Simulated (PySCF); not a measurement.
**triplet CSe at 6 levels**

We compute a comparison of 6 runs (UHF/3-21G, U-revPBE/cc-pVTZ, UB3LYP/cc-pVTZ, UCAM-B3LYP/cc-pVTZ, UM06-L/cc-pVTZ, USCS-MP2/cc-pVTZ) of triplet CSe. Input form: a Python script.

Program for the calculation: PySCF 2.14.0.

4 further runs of the same task are left out: 4 set aside as unsound or not needed.

### 1 The system as given

CSe: 2 atoms, total charge 0, spin state triplet. SMILES of the parent species: `[C][Se]`. Geometry: relaxed at PBE0-D4/def2-TZVP. That shape belongs to the parent species and isn't relaxed for this state.

Bond lengths: C1–Se2 1.671 Å.

### 2 A single-point energy at UHF/3-21G (run 1)

input.py reads:

```python
from pyscf import gto, scf

mol = gto.M(
    atom=[
    ('C', (0.000000, 0.000000, -0.008520)),
    ('Se', (-0.000000, -0.000000, 1.662780)),
],
    charge=0,
    spin=2,
    verbose=4,
    max_memory=1860,
    basis='3-21g',
)

myscf = scf.UHF(mol)
myscf.conv_tol = 1e-10
myscf.kernel()
if not myscf.converged:
    myscf = myscf.newton().run(myscf.mo_coeff, myscf.mo_occ)

etot = myscf.e_tot
print('E = %.10f Eh' % etot)
```

Started as:

```
$ OMP_NUM_THREADS=1 python input.py
```

What it wrote:

```text
PySCF version 2.14.0

[... 35 lines left out ...]
[... the frontier-level lines of each cycle are left out ...]
[... 3 lines left out ...]
[... 70 lines left out ...]
converged SCF energy = -2425.97643686176  <S^2> = 2.5027105  2S+1 = 3.3182589
E = -2425.9764368618 Eh
```

Run time: 0.62 s. Hardware: 1 thread of Arm Neoverse V2, shared host; peak memory 0.098 GiB.

### 3 The energy at U-revPBE/cc-pVTZ (run 2)

run.py reads:

```python
from pyscf import gto, dft

mol = gto.M(
    atom=[
    ('C', (0.000000, 0.000000, -0.008520)),
    ('Se', (-0.000000, -0.000000, 1.662780)),
],
    basis='cc-pvtz',
    max_memory=1860,
    spin=2,
    verbose=3,
)

calc0 = dft.UKS(mol)
calc0.xc = 'revpbe'
calc0.conv_tol = 1e-10
calc0.grids.level = 5
calc0.kernel()
if not calc0.converged:
    calc0 = calc0.newton().run(calc0.mo_coeff, calc0.mo_occ)

e_final = calc0.e_tot
print('E = %.10f Eh' % e_final)
```

Started as:

```
$ OMP_NUM_THREADS=1 python run.py
```

What it wrote:

```text
WARN: HOMO -0.1305874920619 >= LUMO -0.283992233484171

WARN: HOMO -0.139469060626957 >= LUMO -0.223295082617925

WARN: HOMO -0.154519568064607 >= LUMO -0.248344875035421

WARN: HOMO -0.146735803226942 >= LUMO -0.224034699818398

WARN: HOMO -0.149211497161879 >= LUMO -0.220508707922068

WARN: HOMO -0.149021809382831 >= LUMO -0.219223361807545

WARN: HOMO -0.148807381117434 >= LUMO -0.218447905780759

WARN: HOMO -0.149079191041144 >= LUMO -0.218544615716608

WARN: HOMO -0.148998390527556 >= LUMO -0.218416668083771

WARN: HOMO -0.148988445765013 >= LUMO -0.218409612415575

WARN: HOMO -0.148989744894578 >= LUMO -0.218408960939738

WARN: HOMO -0.148989500704382 >= LUMO -0.218408394535335

WARN: HOMO -0.148989565761519 >= LUMO -0.218408454422706

converged SCF energy = -2439.30485521519  <S^2> = 2.0250133  2S+1 = 3.0166294
E = -2439.3048552152 Eh
```

Run time: 10 s. Hardware: 1 thread of Arm Neoverse V2, shared host; peak memory 0.35 GiB.

Run 3 isn't shown in full; the table further down has it.

### 4 A single-point energy at UCAM-B3LYP/cc-pVTZ (run 4)

mol.xyz reads:

```xyz
2
CSe
C      0.000000     0.000000    -0.008520
Se     0.000000     0.000000     1.662780
```

run.py reads:

```python
from pyscf import gto, dft

mol = gto.Mole()
mol.atom = 'mol.xyz'
mol.spin = 2
mol.max_memory = 1860
mol.charge = 0
mol.basis = 'cc-pvtz'
mol.verbose = 4
mol.build()

mf = dft.UKS(mol)
mf.xc = 'cam-b3lyp'
mf.grids.level = 5
mf.conv_tol = 1e-10
mf.kernel()
if not mf.converged:
    mf = mf.newton().run(mf.mo_coeff, mf.mo_occ)

e_tot = mf.e_tot
print('Final energy', e_tot)
```

Started as:

```
$ OMP_NUM_THREADS=1 python run.py
```

What it wrote:

```text
PySCF version 2.14.0

[... 49 lines left out ...]
[... the frontier-level lines of each cycle are left out ...]
[... 3 lines left out ...]
[... 62 lines left out ...]
converged SCF energy = -2439.60509482904  <S^2> = 2.0430101  2S+1 = 3.0285376
Final energy -2439.6050948290385
```

Run time: 22 s. Hardware: 1 thread of Arm Neoverse V2, shared host; peak memory 0.35 GiB.

Run 5 isn't shown in full; the table further down has it.

### 5 The energy at USCS-MP2/cc-pVTZ (run 6)

job.py reads:

```python
from pyscf import gto, mp

system = gto.M(
    atom='''
C      0.000000     0.000000    -0.008520
Se     0.000000     0.000000     1.662780
''',
    basis='cc-pvtz',
    max_memory=1860,
    charge=0,
    verbose=3,
    spin=2,
)

mf = system.UHF()
mf.conv_tol = 1e-10
mf.kernel()
if not mf.converged:
    mf = mf.newton().run(mf.mo_coeff, mf.mo_occ)

pt = mp.MP2(mf, frozen=10).run()
energy = mf.e_tot + 1.2 * pt.e_corr_os + pt.e_corr_ss / 3
print('E = %.10f Eh' % energy)
```

Started as:

```
$ OMP_NUM_THREADS=1 python job.py
```

What it wrote:

```text
WARN: HOMO -0.0242375393382079 >= LUMO -0.262776382050256

SCF not converged.
SCF energy = -2437.58139431089 after 50 cycles  <S^2> = 2.2032182  2S+1 = 3.1325505
converged SCF energy = -2437.60994835736  <S^2> = 2.5040088  2S+1 = 3.3190413
E(UMP2) = -2437.88845632066  E_corr = -0.278507963305452
E(SCS-UMP2) = -2437.86828430968  E_corr = -0.258335952324176
E = -2437.8682843097 Eh
```

Wall time 5.1 s (1 thread of Arm Neoverse V2, shared host); peak memory 0.16 GiB.

### 6 The series

```csv
run,level,integration grid,frozen core orbitals,energy (Eh),dipole moment (D) of the reference,HOMO energy (eV),⟨S²⟩,wall time
1,UHF/3-21G,–,–,-2425.976437,0.05,-8.03,2.503,0.62 s
2,U-revPBE/cc-pVTZ,5,–,-2439.304855,0.51,-4.05,2.025,10 s
3,UB3LYP/cc-pVTZ,5,–,-2439.542182,0.45,-5.13,2.028,11 s
4,UCAM-B3LYP/cc-pVTZ,5,–,-2439.605095,0.37,-6.72,2.043,22 s
5,UM06-L/cc-pVTZ,5,–,-2439.428646,0.50,-4.19,2.050,22 s
6,USCS-MP2/cc-pVTZ,–,10,-2437.868284,0.20,-8.33,2.504,5.1 s
```

### 7 Outcome

```
                                                         quantity           value
                                              run 6: total energy  -2437.86828 Eh
                      run 6: dipole moment (Hartree–Fock density)          0.20 D
run 6: HOMO energy (Hartree–Fock orbitals) (highest over α and β)        -8.33 eV
 run 6: LUMO energy (Hartree–Fock orbitals) (lowest over α and β)         0.55 eV
              run 6: correlation energy (10 core orbitals frozen)      -258.3 mEh
                         run 6: ⟨S²⟩ of the reference determinant           2.504
```

Over runs 1, 2, 3, 4, 5 the dipole moment (its size) runs from 0.05 D (UHF/3-21G) to 0.51 D (U-revPBE/cc-pVTZ). The two ends differ in method and basis. The two dipoles point in opposite directions. Totals of different functionals can't be ranked against each other. Spin contamination of the reference: run 6 ⟨S²⟩ = 2.50, run 1 ⟨S²⟩ = 2.50. All runs together took 71 s, the longest 22 s.
